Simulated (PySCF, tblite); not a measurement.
# C₃H₁₂Ge₂Si₂: geometry, infrared bands and NMR shifts

What infrared bands and NMR shifts should C₃H₁₂Ge₂Si₂ (`C=C[C@@H]1[SiH2][SiH2][Ge@@H]1[GeH3]`) show?

The runs use tblite 0.8.0 and PySCF 2.14.0, with density-fitted response routines of our own; the level of theory stands in each step. All values are computed, except where a source is named. Atoms are numbered from 0 throughout.

### Step 1. Starting geometry

19 atoms, charge 0, multiplicity 1; geometry from: force field or distance geometry start.

Bonds of the start (Å): C0–C1 1.32, C1–C2 1.51, C2–Si3 1.87, Si3–Si4 2.21, Si4–Ge5 2.30, Ge5–Ge6 2.40, Ge5–C2 1.96, C0–H7 1.08, C0–H8 1.09, C1–H9 1.10, C2–H10 1.12, Si3–H11 1.47, Si3–H12 1.48, Si4–H13 1.47, Si4–H14 1.46, Ge5–H15 1.54, Ge6–H16 1.55, Ge6–H17 1.55, Ge6–H18 1.54.

### Step 2. Geometry optimisation with GFN2-xTB

The job: settings as JSON, then the geometry in Å.

```
{"job": {"kind": "relax", "xc": "GFN2-xTB", "basis": "xTB"}, "charge": 0, "multiplicity": 1}
C     -1.589000     2.012000    -0.486200
C     -1.167100     1.195400     0.461800
C     -1.121300    -0.300700     0.261500
Si    -0.637600    -1.226300     1.817500
Si     1.102500    -2.100200     0.769600
Ge     0.306000    -0.828200    -0.972400
Ge     1.831100     0.959800    -1.465200
H     -1.920100     1.634800    -1.441800
H     -1.617300     3.082300    -0.309500
H     -0.855500     1.614400     1.426200
H     -2.113800    -0.672400    -0.107800
H     -0.222600    -0.343800     2.918600
H     -1.635300    -2.254800     2.195300
H      2.396000    -1.606400     1.268600
H      0.960700    -3.531300     0.511200
H     -0.184800    -1.645200    -2.177000
H      3.099300     0.385700    -2.139900
H      2.220900     1.657900    -0.138900
H      1.138100     1.976300    -2.399200
```

Command:

```console
OMP_NUM_THREADS=1 python probes_run.py task.json out
```

The driver reads the jobs from task.json and runs them one after another.

The log of the run:

```text
step      E/eV     max force
  0    -537.60323    2.048
  1    -537.77644    0.756
  2    -537.86101    0.566
  3    -537.92649    0.715
  4    -537.98178    0.655
  5    -538.02730    0.653
  6    -538.07919    0.471
  7    -538.11695    0.502
  8    -538.14944    0.471
  9    -538.17444    0.363
 10    -538.18960    0.327
 11    -538.19999    0.287
 12    -538.21058    0.250
 13    -538.21832    0.300
 14    -538.22373    0.241
 15    -538.22715    0.143
 16    -538.22904    0.087
 17    -538.23043    0.113
 18    -538.23192    0.139
 19    -538.23365    0.116
 20    -538.23548    0.119
 21    -538.23711    0.099
 22    -538.23865    0.114
 23    -538.24048    0.159
 24    -538.24281    0.165
 25    -538.24541    0.133
 26    -538.24789    0.137
 27    -538.25011    0.097
 28    -538.25211    0.114
 29    -538.25397    0.106
 30    -538.25575    0.115
 31    -538.25753    0.110
 32    -538.25944    0.105
 33    -538.26159    0.112
 34    -538.26398    0.126
 35    -538.26662    0.132
 36    -538.26952    0.120
 37    -538.27266    0.118
 38    -538.27557    0.137
 39    -538.27802    0.143
 40    -538.28043    0.124
 41    -538.28320    0.145
 42    -538.28637    0.137
 43    -538.28947    0.156
 44    -538.29165    0.113
 45    -538.29303    0.103
 46    -538.29436    0.094
 47    -538.29611    0.122
 48    -538.29802    0.176
 49    -538.29996    0.150
 50    -538.30153    0.088
 51    -538.30291    0.086
 52    -538.30371    0.080
 53    -538.30529    0.104
 54    -538.30639    0.087
 55    -538.30732    0.065
 56    -538.30804    0.063
 57    -538.30879    0.062
 58    -538.30949    0.058
 59    -538.31013    0.064
 60    -538.31079    0.069
 61    -538.31150    0.062
 62    -538.31217    0.059
 63    -538.31273    0.056
 64    -538.31319    0.056
 65    -538.31363    0.051
 66    -538.31411    0.055
 67    -538.31459    0.047
 68    -538.31501    0.054
 69    -538.31540    0.055
 70    -538.31592    0.059
 71    -538.31648    0.064
 72    -538.31700    0.054
 73    -538.31748    0.064
 74    -538.31804    0.062
 75    -538.31869    0.062
 76    -538.31936    0.075
 77    -538.31996    0.060
 78    -538.32050    0.048
 79    -538.32104    0.055
 80    -538.32164    0.054
 81    -538.32225    0.064
 82    -538.32275    0.049
 83    -538.32307    0.052
 84    -538.32346    0.052
 85    -538.32408    0.068
 86    -538.32494    0.082
 87    -538.32594    0.093
 88    -538.32668    0.068
 89    -538.32714    0.054
 90    -538.32751    0.041
 91    -538.32790    0.051
 92    -538.32848    0.078
 93    -538.32923    0.089
 94    -538.32988    0.077
 95    -538.33030    0.042
 96    -538.33058    0.045
 97    -538.33083    0.043
 98    -538.33111    0.053
 99    -538.33153    0.075
100    -538.33205    0.075
101    -538.33270    0.084
102    -538.33320    0.053
103    -538.33343    0.025
104    -538.33353    0.025
105    -538.33363    0.027
106    -538.33379    0.030
107    -538.33398    0.029
108    -538.33409    0.026
109    -538.33417    0.024
110    -538.33423    0.018
111    -538.33431    0.023
112    -538.33437    0.017
113    -538.33441    0.013
114    -538.33444    0.013
115    -538.33448    0.016
116    -538.33453    0.017
117    -538.33458    0.017
118    -538.33463    0.018
119    -538.33467    0.017
120    -538.33472    0.017
121    -538.33478    0.019
122    -538.33485    0.022
123    -538.33490    0.017
124    -538.33494    0.016
125    -538.33499    0.021
126    -538.33507    0.022
127    -538.33518    0.026
128    -538.33529    0.022
129    -538.33536    0.020
130    -538.33539    0.013
131    -538.33542    0.014
132    -538.33546    0.013
133    -538.33551    0.021
134    -538.33559    0.031
135    -538.33570    0.032
136    -538.33583    0.024
137    -538.33593    0.021
138    -538.33600    0.017
139    -538.33608    0.019
140    -538.33617    0.024
141    -538.33630    0.032
142    -538.33648    0.043
143    -538.33669    0.049
144    -538.33692    0.045
145    -538.33713    0.046
146    -538.33724    0.054
147    -538.33739    0.030
148    -538.33749    0.027
149    -538.33762    0.025
150    -538.33773    0.024
151    -538.33789    0.032
152    -538.33803    0.033
153    -538.33815    0.031
154    -538.33824    0.027
155    -538.33835    0.022
156    -538.33847    0.020
157    -538.33856    0.028
158    -538.33860    0.016
159    -538.33865    0.011
160    -538.33867    0.010
161    -538.33870    0.011
162    -538.33873    0.010
```

The steps of the relaxation: (not every step is listed)

```
step  energy from step 0 (eV)  largest force (eV/Å)
   0                   0.0000                2.0479
   1                  -0.1732                0.7558
   2                  -0.2578                0.5662
   3                  -0.3233                0.7152
   4                  -0.3785                0.6549
   5                  -0.4241                0.6528
   6                  -0.4760                0.4714
   7                  -0.5137                0.5025
   8                  -0.5462                0.4714
  22                  -0.6354                0.1140
  36                  -0.6663                0.1197
  50                  -0.6983                0.0884
  64                  -0.7100                0.0555
  78                  -0.7173                0.0479
  92                  -0.7252                0.0777
 106                  -0.7306                0.0303
 120                  -0.7315                0.0166
 134                  -0.7324                0.0310
 148                  -0.7343                0.0269
 157                  -0.7353                0.0275
 158                  -0.7354                0.0163
 159                  -0.7354                0.0114
 160                  -0.7354                0.0104
 161                  -0.7355                0.0108
 162                  -0.7355                0.0100
```

Distances of close pairs at the start and the end, largest changes first:

```
   bond  before (Å)  after (Å)  change (Å)
Si3–Si4       2.211      2.340      +0.129
Si4–Ge5       2.299      2.399      +0.099
 C2–Ge5       1.959      2.058      +0.099
 C2–Si3       1.874      1.932      +0.058
Ge6–H18       1.545      1.502      -0.043
Ge6–H17       1.549      1.507      -0.042
Ge6–H16       1.547      1.507      -0.040
  C1–C2       1.510      1.475      -0.035
```

The end geometry stands in the next job.

### Step 3. Infrared spectrum with GFN2-xTB

The job: settings as JSON, then the geometry in Å.

```
{"job": {"kind": "ir", "xc": "GFN2-xTB", "basis": "xTB"}, "charge": 0, "multiplicity": 1}
C     -1.948525     1.997357    -0.239214
C     -1.011601     1.194219     0.240654
C     -0.995251    -0.275558     0.112393
Si    -0.803657    -1.208380     1.793030
Si     1.102137    -2.326987     1.022322
Ge     0.677845    -0.937672    -0.886288
Ge     1.923614     1.010607    -1.565059
H     -2.809287     1.608921    -0.760009
H     -1.896229     3.067713    -0.132279
H     -0.160511     1.625445     0.762769
H     -1.906809    -0.594013    -0.401061
H     -0.607974    -0.267707     2.903556
H     -1.999410    -2.003089     2.102882
H      2.404179    -2.086767     1.655401
H      1.053159    -3.766058     0.743676
H      0.179030    -1.572023    -2.202561
H      2.968157     0.771943    -2.624280
H      2.712110     1.617810    -0.433618
H      1.109218     2.153488    -2.099776
```

The log of the run:

```text
mode    cm-1     km/mol
  1       6.7      0.04
  2      48.6      0.31
  3      60.9      0.39
  4      76.1      0.03
  5      87.6      0.96
  6     196.4      0.14
  7     215.0      1.96
  8     236.2      5.08
  9     253.1      7.91
 10     295.5     21.38
 11     316.1      0.96
 12     339.8      2.76
 13     346.6     34.98
 14     370.1     54.96
 15     402.6      2.00
 16     417.7     42.79
 17     443.0     52.52
 18     462.4    127.13
 19     506.6     62.57
 20     529.8     15.06
 21     574.3    350.66
 22     601.6    277.24
 23     625.3    158.50
 24     684.2    292.53
 25     737.4     20.46
 26     777.6    341.24
 27     786.1    675.36
 28     801.9    116.34
 29     862.3     19.88
 30     872.8    130.74
 31     876.2    133.54
 32     958.6     14.89
 33     997.2      1.22
 34    1049.3     20.01
 35    1114.5     61.25
 36    1213.5      4.08
 37    1307.8      7.50
 38    1417.0     12.14
 39    1677.6    450.13
 40    1689.8    169.81
 41    1876.0    274.89
 42    1972.1    570.64
 43    1992.9    480.50
 44    2181.7     36.54
 45    2192.6    162.16
 46    2196.6    306.59
 47    2206.1    751.74
 48    2922.1     34.14
 49    2980.4     58.14
 50    3089.8     24.04
 51    3116.1     50.44
```

The strongest bands and the atoms that carry them (share of the mass-weighted mode):

```
cm⁻¹  km/mol                                   atoms
 574   350.7                                H15 45 %
 778   341.2  H12 32 %, H11 31 %, H13 11 %, H14 11 %
 786   675.4  H16 19 %, H17 19 %, H18 19 %, H13 17 %
1678   450.1                       H15 75 %, C1 11 %
1972   570.6                      H16 50 %, H17 49 %
1993   480.5            H18 76 %, H17 12 %, H16 11 %
2197   306.6            H13 51 %, H12 32 %, H14 11 %
2206   751.7                      H14 59 %, H11 23 %
```

### Step 4. Nuclear shieldings: PBE0/pcSseg-1

The job, as its differences from that of step 3:

```diff
@@ -1,2 +1,2 @@
-{"job": {"kind": "ir", "xc": "GFN2-xTB", "basis": "xTB"}, "charge": 0, "multiplicity": 1}
+{"job": {"kind": "nmr", "xc": "PBE0", "basis": "pcSseg-1"}, "charge": 0, "multiplicity": 1}
 C     -1.948525     1.997357    -0.239214
```

Level: GIAO PBE0/pcSseg-1 NMR shielding, non-relativistic, gas phase.

The log of the run:

```text
coarse grid: 72864 points
cycle   1  E = -4852.9956373825  dE = -8.693e-01  |g| = 1.216e+00  |ddm| = 4.209e+00
cycle   2  E = -4852.9302619909  dE =  6.538e-02  |g| = 1.240e+00  |ddm| = 1.389e+00
cycle   3  E = -4853.0996963601  dE = -1.694e-01  |g| = 1.594e-01  |ddm| = 1.012e+00
cycle   4  E = -4853.1048599271  dE = -5.164e-03  |g| = 6.555e-02  |ddm| = 2.356e-01
cycle   5  E = -4853.1058802378  dE = -1.020e-03  |g| = 1.504e-02  |ddm| = 7.732e-02
cycle   6  E = -4853.1059382164  dE = -5.798e-05  |g| = 4.880e-03  |ddm| = 2.183e-02
cycle   7  E = -4853.1059436188  dE = -5.402e-06  |g| = 1.331e-03  |ddm| = 4.779e-03
final grid: 148016 points
cycle   8  E = -4853.1059818939  dE =  1.795e-07  |g| = 1.732e-03  |ddm| = 3.616e-03
cycle   9  E = -4853.1059810989  dE =  7.950e-07  |g| = 2.553e-03  |ddm| = 3.693e-03
cycle  10  E = -4853.1059825339  dE = -1.435e-06  |g| = 3.474e-04  |ddm| = 2.151e-03
cycle  11  E = -4853.1059825645  dE = -3.057e-08  |g| = 5.659e-05  |ddm| = 4.345e-04
cycle  12  E = -4853.1059825649  dE = -4.538e-10  |g| = 5.165e-06  |ddm| = 4.317e-05
converged SCF energy = -4853.1059825649

GIAO shielding tensors (ppm)
atom      isotropic    diamagn.    paramagn.     s11        s22        s33       span
  0 C       74.100     253.143    -179.042    -27.948     96.214    154.035    181.983
  1 C       36.747     257.077    -220.329    -89.568     45.263    154.547    244.115
  2 C      155.866     253.986     -98.120    132.254    161.744    173.599     41.345
  3 Si     393.201     879.992    -486.791    332.689    373.296    473.619    140.930
  4 Si     427.941     880.719    -452.777    378.808    411.809    493.207    114.399
  5 Ge    1524.717    2758.512   -1233.795   1399.013   1473.760   1701.377    302.364
  6 Ge    1678.038    2755.678   -1077.640   1628.311   1674.620   1731.182    102.870
  7 H       26.822      31.811      -4.989     23.283     25.536     31.648      8.365
  8 H       26.861      29.970      -3.109     23.410     25.402     31.771      8.361
  9 H       25.582      33.690      -8.109     21.019     25.877     29.850      8.831
 10 H       28.890      34.390      -5.500     26.185     26.839     33.645      7.459
 11 H       27.030      29.001      -1.970     23.896     25.282     31.913      8.016
 12 H       26.732      29.091      -2.359     22.968     24.657     32.571      9.603
 13 H       27.255      28.942      -1.687     23.499     25.211     33.055      9.556
 14 H       27.193      29.125      -1.932     23.861     24.528     33.189      9.327
 15 H       26.486      30.575      -4.088     20.296     21.955     37.208     16.912
 16 H       28.418      28.879      -0.461     21.501     22.293     41.460     19.959
 17 H       28.303      29.552      -1.248     21.431     23.324     40.156     18.725
 18 H       28.153      29.562      -1.408     20.666     23.854     39.939     19.273
```

It took 2 min on 1 thread of Arm Neoverse N1, shared host; peak memory 1.2 GiB.

The references, computed at this level on geometries of the same kind, shield at (ppm): ¹H TMS 31.72, ¹³C TMS 186.9, ²⁹Si TMS 349.2, ⁷³Ge GeMe4 1331. Their shielding less the atom's gives the shift. The references are single molecules in the gas phase. Atoms listed in one row are averaged.

```
        atoms                                                        environment  σ (ppm)  δ (ppm)
           C1                                                          alkene CH     36.7    150.2
           C0                                               terminal =CH2 carbon     74.1    112.8
           C2                                 allylic sp3 CH bonded to Ge and Si    155.9     31.1
           H9                                           hydrogen on an alkene CH    25.58     6.14
          H15  hydrogen on a germanium bonded to C, Ge, Si, in a 4-membered ring    26.49     5.23
          H12        hydrogen on a silicon bonded to C, Si, in a 4-membered ring    26.73     4.98
           H7                                 hydrogen on a terminal =CH2 carbon    26.82     4.89
           H8                                 hydrogen on a terminal =CH2 carbon    26.86     4.86
          H11        hydrogen on a silicon bonded to C, Si, in a 4-membered ring    27.03     4.69
          H14       hydrogen on a silicon bonded to Ge, Si, in a 4-membered ring    27.19     4.52
          H13       hydrogen on a silicon bonded to Ge, Si, in a 4-membered ring    27.25     4.46
H16, H17, H18                               hydrogen on a germanium bonded to Ge    28.29     3.43
          H10                  hydrogen on an allylic sp3 CH bonded to Ge and Si    28.89     2.83
          Si3                 silicon bonded to C, Si, 2 H, in a 4-membered ring    393.2    -44.0
          Si4                silicon bonded to Ge, Si, 2 H, in a 4-membered ring    427.9    -78.8
          Ge5             germanium bonded to C, Ge, Si, H, in a 4-membered ring     1525     -194
          Ge6                                        germanium bonded to Ge, 3 H     1678     -347
```

The run also stored atomic charges by several schemes (e):

```
atoms  Mulliken    IAO  Hirshfeld  ESP fit
   C0     -0.14  -0.34      -0.12    -0.51
   C1     -0.17  -0.12      -0.05    -0.04
   C2     -0.71  -0.57      -0.18    -0.15
  Si3      0.43   0.48       0.25     0.21
  Si4      0.21   0.17       0.15     0.11
  Ge5     -0.03   0.22       0.18     0.00
  Ge6     -0.01   0.20       0.19     0.19
```

Mayer bond orders: C0–C1 1.97, C1–C2 1.00, C2–Si3 0.83, Si3–Si4 0.87, Si4–Ge5 0.85, Ge5–Ge6 0.91, Ge5–C2 0.86.

Ring of atoms C2, Si3, Si4, Ge5: NICS(0) 1.6, NICS(1) -0.3, NICS(1)zz 8.1 ppm (means of both faces).

### Step 5. What came out

| quantity | value |
| --- | --- |
| strongest single infrared mode (GFN2-xTB) | 2206 cm⁻¹, 752 km/mol |
| zero-point energy (GFN2-xTB) | 74.3 kcal/mol |
| ¹³C shifts against TMS (PBE0/pcSseg-1) | 150.2, 112.8, 31.1 ppm |
| ¹H shifts against TMS (PBE0/pcSseg-1, means over atoms taken as alike) | 6.14, 5.23, 4.98, 4.89, 4.86, 4.69, 4.52, 4.46, 3.43, 2.83 ppm |
| ²⁹Si shifts against TMS (PBE0/pcSseg-1) | -44.0, -78.8 ppm |
| ⁷³Ge shifts against GeMe4 (PBE0/pcSseg-1) | -194, -347 ppm |

**Reading.** Over 162 steps the energy fell by 0.736 eV; of the close pairs, Si3–Si4 changed most, 2.211 to 2.340 Å. No mode is imaginary among the 51: a minimum at this level. The strongest single mode, at 2206 cm⁻¹, moves mainly H14. Unscaled tight-binding wavenumbers are off by several per cent, some by more. Its intensities can rank the bands wrongly. The most deshielded carbon is C1 (alkene CH), at 150.2 ppm: as expected for a trigonal carbon in a double bond. H9 (hydrogen on an alkene CH) lies farthest downfield among hydrogen, at 6.14 ppm; olefinic region. At PBE0/pcSseg-1: The largest span, 302 ppm, is at Ge5, where the paramagnetic term is -1234 ppm. Spin-orbit coupling is left out, which matters for shieldings and couplings at and beside the heavy atoms.
